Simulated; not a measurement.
**1T-ZrS2 monolayer: molecular dynamics**

Purpose: to see how the atoms of the slab or sheet move when hot. The start is relaxed first. Runs: 210 steps of 2 fs at constant energy, with velocities drawn for 600 K; 280 steps of 3 fs under a Langevin thermostat at 450 K. The slab cell is 3×3, 1 layer thick.

Program: an electronic-structure code. Level of theory: DFT LDA, plane waves, PAW, scalar-relativistic, no spin polarisation. These are calculated values, not measurements.

## 1. The system as given

The cell holds 27 atoms (S18Zr9): a = 11.040 Å, b = 11.040 Å, c = 13.900 Å, α = 90.00°, β = 90.00°, γ = 120.00°.

Coordinates:

```xyz
27
Lattice="11.0400 0.0000 0.0000 -5.5200 9.5609 0.0000 0.0000 0.0000 13.9000" Properties=species:S:1:pos:R:3 pbc="T T T"
Zr    0.0000    0.0000    2.4500
S     1.8400    1.0623    3.9000
S     0.0000    2.1246    1.0000
Zr   -1.8400    3.1870    2.4500
S     0.0000    4.2493    3.9000
S    -1.8400    5.3116    1.0000
Zr   -3.6800    6.3739    2.4500
S    -1.8400    7.4363    3.9000
S    -3.6800    8.4986    1.0000
Zr    3.6800    0.0000    2.4500
S     5.5200    1.0623    3.9000
S     3.6800    2.1246    1.0000
Zr    1.8400    3.1870    2.4500
S     3.6800    4.2493    3.9000
S     1.8400    5.3116    1.0000
Zr    0.0000    6.3739    2.4500
S     1.8400    7.4363    3.9000
S     0.0000    8.4986    1.0000
Zr    7.3600    0.0000    2.4500
S     9.2000    1.0623    3.9000
S     7.3600    2.1246    1.0000
Zr    5.5200    3.1870    2.4500
S     7.3600    4.2493    3.9000
S     5.5200    5.3116    1.0000
Zr    3.6800    6.3739    2.4500
S     5.5200    7.4363    3.9000
S     3.6800    8.4986    1.0000
```

## 2. Relaxing the start

File input.yaml:

```yaml
crystal:
  lattice:
    - [11.04, 0.0, 0.0]
    - [-5.52, 9.56092, 0.0]
    - [0.0, 0.0, 13.9]
  atoms:
    - { symbol: Zr, position: [0.0, 0.0, 0.176259] }
    - { symbol: S, position: [0.2222222, 0.1111111, 0.2805755] }
    - { symbol: S, position: [0.1111111, 0.2222222, 0.0719424] }
    - { symbol: Zr, position: [0.0, 0.3333333, 0.176259] }
    - { symbol: S, position: [0.2222222, 0.4444444, 0.2805755] }
    - { symbol: S, position: [0.1111111, 0.5555556, 0.0719424] }
    - { symbol: Zr, position: [0.0, 0.6666667, 0.176259] }
    - { symbol: S, position: [0.2222222, 0.7777778, 0.2805755] }
    - { symbol: S, position: [0.1111111, 0.8888889, 0.0719424] }
    - { symbol: Zr, position: [0.3333333, 0.0, 0.176259] }
    - { symbol: S, position: [0.5555556, 0.1111111, 0.2805755] }
    - { symbol: S, position: [0.4444444, 0.2222222, 0.0719424] }
    - { symbol: Zr, position: [0.3333333, 0.3333333, 0.176259] }
    - { symbol: S, position: [0.5555556, 0.4444444, 0.2805755] }
    - { symbol: S, position: [0.4444444, 0.5555556, 0.0719424] }
    - { symbol: Zr, position: [0.3333333, 0.6666667, 0.176259] }
    - { symbol: S, position: [0.5555556, 0.7777778, 0.2805755] }
    - { symbol: S, position: [0.4444444, 0.8888889, 0.0719424] }
    - { symbol: Zr, position: [0.6666667, 0.0, 0.176259] }
    - { symbol: S, position: [0.8888889, 0.1111111, 0.2805755] }
    - { symbol: S, position: [0.7777778, 0.2222222, 0.0719424] }
    - { symbol: Zr, position: [0.6666667, 0.3333333, 0.176259] }
    - { symbol: S, position: [0.8888889, 0.4444444, 0.2805755] }
    - { symbol: S, position: [0.7777778, 0.5555556, 0.0719424] }
    - { symbol: Zr, position: [0.6666667, 0.6666667, 0.176259] }
    - { symbol: S, position: [0.8888889, 0.7777778, 0.2805755] }
    - { symbol: S, position: [0.7777778, 0.8888889, 0.0719424] }
basis:
  ecutwfc: 420.0
kpoints:
  mp_grid: { grid: [1, 1, 1] }
hamiltonian:
  xc: lda
scf:
  occupations: { method: fermi_dirac, width: 0.05 }
  lower_state_search: "off"
relax:
  f_tol: 0.08
  max_steps: 25
  adjacent_minimum: "off"
output:
  write_density: true
  write_potential: true
  elf: true
  volumetric_format: npy
```

Launch:

```sh
$ dft run input.yaml --threads 2 --pin off --max-ram 5120MiB --backend cpu --events-out ev --progress --plain --runs-dir out
```

Log, cut to the lines that bear on the results:

```text
Warning: the atoms were moved onto the symmetric positions of the space group found under crystal.symmetry.tolerance 1.0e-5 (fractional; no operation is sought that the atoms, as they stand in a round, miss by more than twice it, and no atom is moved by as much as it), and the run uses [...]
Warning: RAYON_NUM_THREADS=2 ignored (pool sized by the plan → 2); use --threads N
[...]
Pseudopotentials: kind: paw
Pseudopotential: Zr, paw, valence charge 12, recommended cutoff 420 eV (normal), Zr.paw
Pseudopotential: S, paw, valence charge 6, recommended cutoff 420 eV (normal), S.paw
Functional definition: SPW92
[...]
Crystal: 27 atoms, lattice volume = 1467.181 Å³
Basis set: ecut = 420 eV, 28703 PW (Γ)
Bands: 135, of which v1, the nominal top of the filled ones, is band 108 counted from 1 (107 counted from 0)
Symmetry: 108 space group operations
Space group: P-3m1 (ITA 164), of the structure as read, at distance tolerance 1.1e-4 Å
k-points: 1
[...]
SCF iter   1: F=—  HF=-52388.083933 eV  |F-HF|=—  |Δ(HF+E_count)|=         —  Δρ=3.35e-3  dr2=1.44e-1  ethr=1.77e-3  ⟨swp⟩=7.0  Hψ=582  notcnv=0  defer=1
[...]
relax step   1: F+E_penalty+E_count = -52388.06169317 eV  Δ(F+E_penalty+E_count) = +0.000e0 eV  max|allowed force component| = 6.163e-1 eV/Å  Δτ_max = 0.0000 Å  (6 SCF iters, dr2 threshold 1.00e-4 eV, accepted)
[...]
relax step   2: F+E_penalty+E_count = -52387.89890626 eV  Δ(F+E_penalty+E_count) = +1.628e-1 eV  max|allowed force component| = 7.859e-1 eV/Å  Δτ_max = 0.1250 Å  (6 SCF iters, dr2 threshold 2.37e-5 eV, rejected (line search))
SCF iter   1: F=—  HF=-52388.458188 eV  |F-HF|=—  |Δ(HF+E_count)|=         —  Δρ=2.64e-3  dr2=3.83e-1  ethr=1.58e-3  ⟨swp⟩=4.0  Hψ=273  notcnv=0  defer=10
```

## 3. The output, continued: start relaxed

The log, continued:

```text
preconditioner: auto → Resta (q_TF=auto, 1.983 Å⁻¹)  ε∞=3.6  [insulator: Δε(μ)=1.383 eV  Ē_g=7.146 eV  σ=0.050 eV  W_gap=1.00  n_scr=212 (ndim 8)  ℏωp=11.6 eV  f_vac=0.556  D(μ)=0.00/eV (n_scr^D=0)  ε∞_Penn≈3.6  vacuum switching on, ρ_ref=3.7e-3 e/Å³]
SCF iter   2: F=—  HF=-52388.380475 eV  |F-HF|=—  |Δ(HF+E_count)|=   7.77e-2  Δρ=8.59e-4  dr2=1.64e-2  ethr=1.77e-4  ⟨swp⟩=2.0  Hψ=227  notcnv=0  defer=10
SCF iter   3: F=—  HF=-52388.375789 eV  |F-HF|=—  |Δ(HF+E_count)|=   4.69e-3  Δρ=3.58e-4  dr2=2.88e-3  ethr=7.57e-6  ⟨swp⟩=2.0  Hψ=197  notcnv=0  defer=10
SCF iter   4: F=—  HF=-52388.375024 eV  |F-HF|=—  |Δ(HF+E_count)|=   7.65e-4  Δρ=1.29e-4  dr2=3.34e-4  ethr=1.33e-6  ⟨swp⟩=2.0  Hψ=170  notcnv=0  defer=10
SCF iter   5: F=—  HF=-52388.374933 eV  |F-HF|=—  |Δ(HF+E_count)|=   9.15e-5  Δρ=2.28e-5  dr2=7.63e-6  ethr=1.54e-7  ⟨swp⟩=2.0  Hψ=197  notcnv=0  defer=10
SCF iter   6: F=—  HF=-52388.376153 eV  |F-HF|=—  |Δ(HF+E_count)|=   1.22e-3  Δρ=5.23e-6  dr2=6.63e-7  ethr=3.53e-9  ⟨swp⟩=2.0  Hψ=218  notcnv=0  defer=10
SCF iter   7: F=-52388.376153 eV  HF=-52388.376153 eV  |F-HF|=6.94e-9  |Δ(HF+E_count)|=   1.78e-7  Δρ=1.07e-6  dr2=2.40e-8  ethr=4.63e-11  ⟨swp⟩=10.0  Hψ=929  notcnv=0
SCF 3 converged in 7 iterations: F = -52388.376153 eV  dr2 = 2.40e-8
relax step   3: F+E_penalty+E_count = -52388.37615313 eV  Δ(F+E_penalty+E_count) = -3.145e-1 eV  max|allowed force component| = 5.331e-2 eV/Å  Δτ_max = 0.0613 Å  (7 SCF iters, accepted)
NSCF: frozen V_eff on 1 k-points
the band table was solved once a step of the walk had ended and its energy, with any forces and stress, was formed, with the checks that follow a solve (664 applications of the Hamiltonian). They found nothing against the state; the energy, forces and stress were not computed again (output.eigenvalues in the input reference)
WARN: The output density's exchange-correlation potential varies sharply where the density is thin. Do not read a vacuum level from v_tot or v_xc, or from such a field of the output density. On a cell that repeats whose density bears no net charge and no dipole along the vacuum's axis use v_es (v_loc + v_h of the components); under efield.dipole_correction with no amplitude use v_es + v_field, which holds any external_charges[].barrier, or the levels of the report's work_function block, which leave it out; under a non-zero efield.amplitude the vacuum is tilted and has no level; on a cell that repeats and bears such a dipole with no correction it is tilted too, and efield.dipole_correction with no amplitude gives each side of its ramp a level where efield: is served; in a cell that repeats whose density bears a net charge (total_charge, or a fill off its count) it is curved and has none; of a slab under crystal.periodic whose density bears no net charge use v_es, which has a level on each side, short of where the two are joined; of another it falls or rises all the way out and has none; of a slab beside external_charges read slab_vacuum_level instead, which it has where they leave it neutral. The grid or the basis barely resolves most such structure, and the values can differ between equally converged runs; as a rule a tighter scf.convergence.dr2_threshold does not remove it. Where the density itself ripples (under the LDA too) a higher basis.ecutwfc lessens it. The files hold the spikes' plane waves up to the density's cutoff. Files: v_tot_of_output_density and the like, and their columns of v_z.tsv (output.write_potential); v_xc_of_output_density and the like, and their columns of v_comp_z.tsv (output.write_potential_components). Measured: with its Gaussian average of σ = 0.25 Å subtracted twice, the exchange-correlation potential is over 0.1 eV at 594 of the grid points where the equally averaged density (valence and model cores) is under 1e-3 e/Å³, and 0.235 eV at the most among them, at an averaged density of 6.9e-5 e/Å³. The input density's (outcome.potential() and, of a run that writes arrays, v_tot and v_xc) is over 0.1 eV, so measured, at 594 points of its own thin density, 0.235 eV at the most. See output.write_potential in the manual, Limitations
SCF converged after 7 iterations
Free energy (F): -52388.376153 eV
Harris-Foulkes:  -52388.376153 eV  (|F-HF|=6.94e-9)
Internal energy: -52388.376136 eV  (E = F + TS)
E sigma→0 (E₀):  -52388.376145 eV
Entropy (-TS):   -0.000017 eV (-0.001 meV/atom)
Fermi energy:    -0.388468 eV
--- Per-component energies (eV) ---
  E_band       = -3197.166444
  E_kinetic    = 4944.059964
  E_local      = -56554.108671  (includes V_loc(G=0)·N_el)
  E_nonlocal   = 1265.405942
  E_hartree    = 25647.360856
  E_xc         = -3185.423026
  E_vxc        = -3305.175565  (∫ρ·V_xc dr)
  E_paw        = -35874.713917  (= ΣΔE_a)
  E_vpaw       = -842.053685  (= ΣTr[D̂ρ^β])
  E_aug_tail   = 0.000220  (compensation charges beyond the density's cutoff)
  E_ewald      = 11362.951332
  E_core_change = 6.091164  (= ΣΔE_core)
  E_smearing   = -0.000017  (= −TS)
  E_closure    = 0.000000  (closes the sum)
  Σ components = -52388.376153   (vs F -52388.376153, Δ=0.00e0)
--- Forces (eV/Å), atoms counted from 1 ---
  atom   1  Zr     0.00000000    -0.00000000     0.00000000
  atom   2  S      0.00000000     0.00000000     0.05331182
  atom   3  S     -0.00000000    -0.00000000    -0.05331182
  atom   4  Zr     0.00000000    -0.00000000     0.00000000
  atom   5  S      0.00000000     0.00000000     0.05331182
  atom   6  S     -0.00000000    -0.00000000    -0.05331182
  atom   7  Zr    -0.00000000    -0.00000000     0.00000000
  atom   8  S      0.00000000     0.00000000     0.05331182
  atom   9  S     -0.00000000    -0.00000000    -0.05331182
  atom  10  Zr    -0.00000000     0.00000000    -0.00000000
  atom  11  S      0.00000000     0.00000000     0.05331182
  atom  12  S     -0.00000000    -0.00000000    -0.05331182
  atom  13  Zr    -0.00000000     0.00000000     0.00000000
  atom  14  S      0.00000000     0.00000000     0.05331182
  atom  15  S     -0.00000000    -0.00000000    -0.05331182
  atom  16  Zr     0.00000000     0.00000000    -0.00000000
  atom  17  S      0.00000000     0.00000000     0.05331182
  atom  18  S     -0.00000000    -0.00000000    -0.05331182
  atom  19  Zr     0.00000000    -0.00000000     0.00000000
  atom  20  S      0.00000000     0.00000000     0.05331182
  atom  21  S     -0.00000000    -0.00000000    -0.05331182
  atom  22  Zr    -0.00000000     0.00000000    -0.00000000
  atom  23  S      0.00000000     0.00000000     0.05331182
  atom  24  S     -0.00000000    -0.00000000    -0.05331182
  atom  25  Zr    -0.00000000    -0.00000000     0.00000000
  atom  26  S      0.00000000     0.00000000     0.05331182
  atom  27  S     -0.00000000    -0.00000000    -0.05331182
  max |Σ_I F_I| component: 6.94e-17 eV/Å
--- Band table (eV) ---
  k-point 0: bands = ["-49.7493", "-49.7349", "-49.7349", "-49.7349", "-49.7349", "-49.7349", "-49.7349", "-49.7277", "-49.7277", "-27.9252", "-27.9252", "-27.9252", "-27.9252", "-27.9252", "-27.9252", "-27.9071", "-27.9055", "-27.9055", "-27.9055", "-27.9055", "-27.8616", "-27.8616", "-27.8616", "-27.8616", "-27.8616", "-27.8616", "-27.8406", "-27.8406", "-27.7632", "-27.7632", "-27.7632", "-27.7632", "-27.7632", "-27.7632", "-27.7191", "-27.7191", "-13.4664", "-12.6481", "-12.6481", "-12.6481", "-12.6481", "-12.6481", "-12.6481", "-12.2336", "-12.2336", "-12.2336", "-12.2336", "-12.2336", "-12.2336", "-12.2259", "-12.2259", "-12.2259", "-12.2259", "-12.1384", "-4.7889", "-4.7736", "-4.7736", "-4.7736", "-4.7736", "-4.7736", "-4.7736", "-4.3514", "-4.3514", "-4.3514", "-4.3514", "-4.2062", "-4.2062", "-4.0383", "-4.0383", "-4.0383", "-4.0383", "-4.0383", "-4.0383", "-3.8949", "-3.8949", "-3.5207", "-3.5207", "-3.5207", "-3.5207", "-3.5207", "-3.5207", "-3.3995", "-3.3995", "-3.3995", "-3.3995", "-3.3995", "-3.3995", "-2.7785", "-2.7785", "-2.7785", "-2.7785", "-2.5129", "-2.5129", "-2.0607", "-2.0607", "-2.0607", "-2.0607", "-2.0607", "-2.0607", "-1.8033", "-1.6792", "-1.6792", "-1.6792", "-1.6792", "-1.6792", "-1.6792", "-1.0253", "-1.0253", "0.3037", "0.3037", "0.3037", "0.3037", "0.3037", "0.3037", "0.4857", "0.4857", "1.0866", "1.0866", "1.6563", "2.0077", "2.0077", "2.0077", "2.0077", "2.0077", "2.0077", "2.1447", "2.1447", "2.1447", "2.1447", "2.3656", "2.3656", "2.3656", "2.3656", "2.3656", "2.3656"]
--- Relaxed structure (3 steps of the walk, 2 accepted, 0 SCFs on fresh bases) ---
  F+E_penalty+E_count = -52388.37615313 eV   max|allowed force component| = 5.331e-2 eV/Å
  atoms:
    - { symbol: Zr, position: [-2.715980389415557e-35, -2.0171403771052336e-35, 0.17625896666666666] }
    - { symbol: S, position: [0.2222222222222222, 0.11111111111111112, 0.2761618636249123] }
    - { symbol: S, position: [0.11111111111111112, 0.22222222222222224, 0.07635606970842103] }
    - { symbol: Zr, position: [-2.7755575615628914e-17, 0.3333333333333333, 0.17625896666666666] }
    - { symbol: S, position: [0.22222222222222224, 0.4444444444444445, 0.2761618636249123] }
    - { symbol: S, position: [0.11111111111111108, 0.5555555555555556, 0.07635606970842103] }
    - { symbol: Zr, position: [-5.551115123125783e-17, 0.6666666666666666, 0.17625896666666666] }
    - { symbol: S, position: [0.22222222222222224, 0.7777777777777779, 0.2761618636249123] }
    - { symbol: S, position: [0.11111111111111105, 0.888888888888889, 0.07635606970842103] }
    - { symbol: Zr, position: [0.33333333333333337, -2.7632059960345633e-38, 0.17625896666666666] }
    - { symbol: S, position: [0.5555555555555557, 0.11111111111111112, 0.2761618636249123] }
    - { symbol: S, position: [0.4444444444444444, 0.22222222222222224, 0.07635606970842103] }
    - { symbol: Zr, position: [0.33333333333333337, 0.3333333333333333, 0.17625896666666666] }
    - { symbol: S, position: [0.5555555555555557, 0.4444444444444445, 0.2761618636249123] }
    - { symbol: S, position: [0.4444444444444444, 0.5555555555555556, 0.07635606970842103] }
    - { symbol: Zr, position: [0.3333333333333333, 0.6666666666666666, 0.17625896666666666] }
    - { symbol: S, position: [0.5555555555555557, 0.7777777777777779, 0.2761618636249123] }
    - { symbol: S, position: [0.4444444444444444, 0.888888888888889, 0.07635606970842103] }
    - { symbol: Zr, position: [0.6666666666666667, -1.121861634390034e-35, 0.17625896666666666] }
    - { symbol: S, position: [0.8888888888888892, 0.11111111111111112, 0.2761618636249123] }
    - { symbol: S, position: [0.7777777777777779, 0.22222222222222224, 0.07635606970842103] }
    - { symbol: Zr, position: [0.6666666666666667, 0.3333333333333333, 0.17625896666666666] }
    - { symbol: S, position: [0.8888888888888891, 0.4444444444444445, 0.2761618636249123] }
    - { symbol: S, position: [0.7777777777777779, 0.5555555555555556, 0.07635606970842103] }
    - { symbol: Zr, position: [0.6666666666666667, 0.6666666666666666, 0.17625896666666666] }
    - { symbol: S, position: [0.8888888888888891, 0.7777777777777779, 0.2761618636249123] }
    - { symbol: S, position: [0.7777777777777778, 0.888888888888889, 0.07635606970842103] }
```

Run time: 16 s. Hardware: 2 threads of Intel Xeon 6975P-C (Granite Rapids), shared host; peak memory 1 GiB.

Step by step:

```
step  energy from step 1 (eV/cell)  largest force component (eV/Å)
   1                        0.0000                          0.6163
  2x                        0.1628                          0.7859
   3                       -0.3145                          0.0533
```

Step 1 is the start. 1 step was tried and not accepted (marked x).

The largest move, 0.06 Å, is shared by several atoms, S15 among them.

## 4. Run 1

210 steps of 2 fs at constant energy, with velocities drawn for 600 K, from the relaxed start.

File input.yaml:

```yaml
crystal:
  lattice:
    - [11.04, 0.0, 0.0]
    - [-5.52, 9.56092, 0.0]
    - [0.0, 0.0, 13.9]
  atoms:
    - { symbol: Zr, position: [0.0, 0.0, 0.17625897] }
    - { symbol: S, position: [0.22222222, 0.11111111, 0.27616186] }
    - { symbol: S, position: [0.11111111, 0.22222223, 0.07635607] }
    - { symbol: Zr, position: [1.0e-08, 0.33333334, 0.17625897] }
    - { symbol: S, position: [0.22222223, 0.44444446, 0.27616186] }
    - { symbol: S, position: [0.11111112, 0.55555557, 0.07635607] }
    - { symbol: Zr, position: [2.0e-08, 0.66666668, 0.17625897] }
    - { symbol: S, position: [0.22222224, 0.7777778, 0.27616186] }
    - { symbol: S, position: [0.11111113, 0.88888891, 0.07635607] }
    - { symbol: Zr, position: [0.33333333, 0.0, 0.17625897] }
    - { symbol: S, position: [0.55555554, 0.11111111, 0.27616186] }
    - { symbol: S, position: [0.44444444, 0.22222223, 0.07635607] }
    - { symbol: Zr, position: [0.33333333, 0.33333334, 0.17625897] }
    - { symbol: S, position: [0.55555555, 0.44444446, 0.27616186] }
    - { symbol: S, position: [0.44444445, 0.55555557, 0.07635607] }
    - { symbol: Zr, position: [0.33333334, 0.66666668, 0.17625897] }
    - { symbol: S, position: [0.55555556, 0.7777778, 0.27616186] }
    - { symbol: S, position: [0.44444446, 0.88888891, 0.07635607] }
    - { symbol: Zr, position: [0.66666665, 0.0, 0.17625897] }
    - { symbol: S, position: [0.88888887, 0.11111111, 0.27616186] }
    - { symbol: S, position: [0.77777776, 0.22222223, 0.07635607] }
    - { symbol: Zr, position: [0.66666666, 0.33333334, 0.17625897] }
    - { symbol: S, position: [0.88888888, 0.44444446, 0.27616186] }
    - { symbol: S, position: [0.77777777, 0.55555557, 0.07635607] }
    - { symbol: Zr, position: [0.66666667, 0.66666668, 0.17625897] }
    - { symbol: S, position: [0.88888889, 0.7777778, 0.27616186] }
    - { symbol: S, position: [0.77777778, 0.88888891, 0.07635607] }
basis:
  ecutwfc: 420.0
kpoints:
  mp_grid: { grid: [1, 1, 1] }
hamiltonian:
  xc: lda
scf:
  occupations: { method: fermi_dirac, width: 0.05 }
  lower_state_search: "off"
md:
  timestep: 2
  n_steps: 210
  ensemble: nve
  temperature: 600.0
  initial_velocities: maxwell_boltzmann
  seed: 489594
```

Launch:

```sh
$ dft run input.yaml --threads 2 --pin off --max-ram 5120MiB --backend cpu --events-out ev --progress --plain --runs-dir out
```

Log, cut to the lines that bear on the results:

```text
Warning: md: disabling space-group detection — thermal motion breaks the input geometry's symmetry, so no spatial operation reduces the k-mesh or symmetrises the density; time reversal is kept, so that k and −k are solved as one point where they differ and the mesh holds both, and exact [...]
Warning: RAYON_NUM_THREADS=2 ignored (pool sized by the plan → 2); use --threads N
[...]
Pseudopotentials: kind: paw
Pseudopotential: Zr, paw, valence charge 12, recommended cutoff 420 eV (normal), Zr.paw
Pseudopotential: S, paw, valence charge 6, recommended cutoff 420 eV (normal), S.paw
[...]
md step     4: t =     8.00 fs  T =   544.3 K  F+E_penalty+E_count = -52388.18843218 eV  E_kin = 1.829309 eV  conserved = -52386.35912289 eV  (8 SCF iters)
[...]
md step     6: t =    12.00 fs  T =   481.4 K  F+E_penalty+E_count = -52387.97643834 eV  E_kin = 1.617868 eV  conserved = -52386.35856995 eV  (3 SCF iters)
[...]
md step     8: t =    16.00 fs  T =   407.9 K  F+E_penalty+E_count = -52387.72868600 eV  E_kin = 1.370738 eV  conserved = -52386.35794826 eV  (2 SCF iters)
md step     9: t =    18.00 fs  T =   370.8 K  F+E_penalty+E_count = -52387.60368295 eV  E_kin = 1.246039 eV  conserved = -52386.35764426 eV  (3 SCF iters)
```

## 5. The output, continued: dynamics from the start

The log, continued, cut to the lines that bear on the results:

```text
md step    10: t =    20.00 fs  T =   335.4 K  F+E_penalty+E_count = -52387.48445253 eV  E_kin = 1.127088 eV  conserved = -52386.35736480 eV  (8 SCF iters)
[...]
md step    24: t =    48.00 fs  T =   311.3 K  F+E_penalty+E_count = -52387.40460782 eV  E_kin = 1.046327 eV  conserved = -52386.35828058 eV  (3 SCF iters)
[...]
  atom   4  Zr    -0.16040236     0.04290618    -0.27181241
  atom   5  S     -0.02795374     0.36141833    -0.18844410
  atom   6  S     -0.18462306    -0.04031326     0.23535150
  atom   7  Zr     0.27481770    -0.27282008    -0.23231950
  atom   8  S      0.24713118    -0.24838671    -0.48001516
[...]
--- MD trajectory: 210 steps, t = 0.0 → 420.0 fs ---
  final state: T = 422.2 K   F+E_penalty+E_count = -52387.77776123 eV   E_kin = 1.419065 eV
  conserved energy: peak-to-peak 2.947e-3 eV (1.092e-4 eV/atom) over 420.0 fs
```

It took 8 min on 2 threads of Intel Xeon 6975P-C (Granite Rapids), shared host; peak memory 1.1 GiB.

(Part 1 of 3 ends here.)
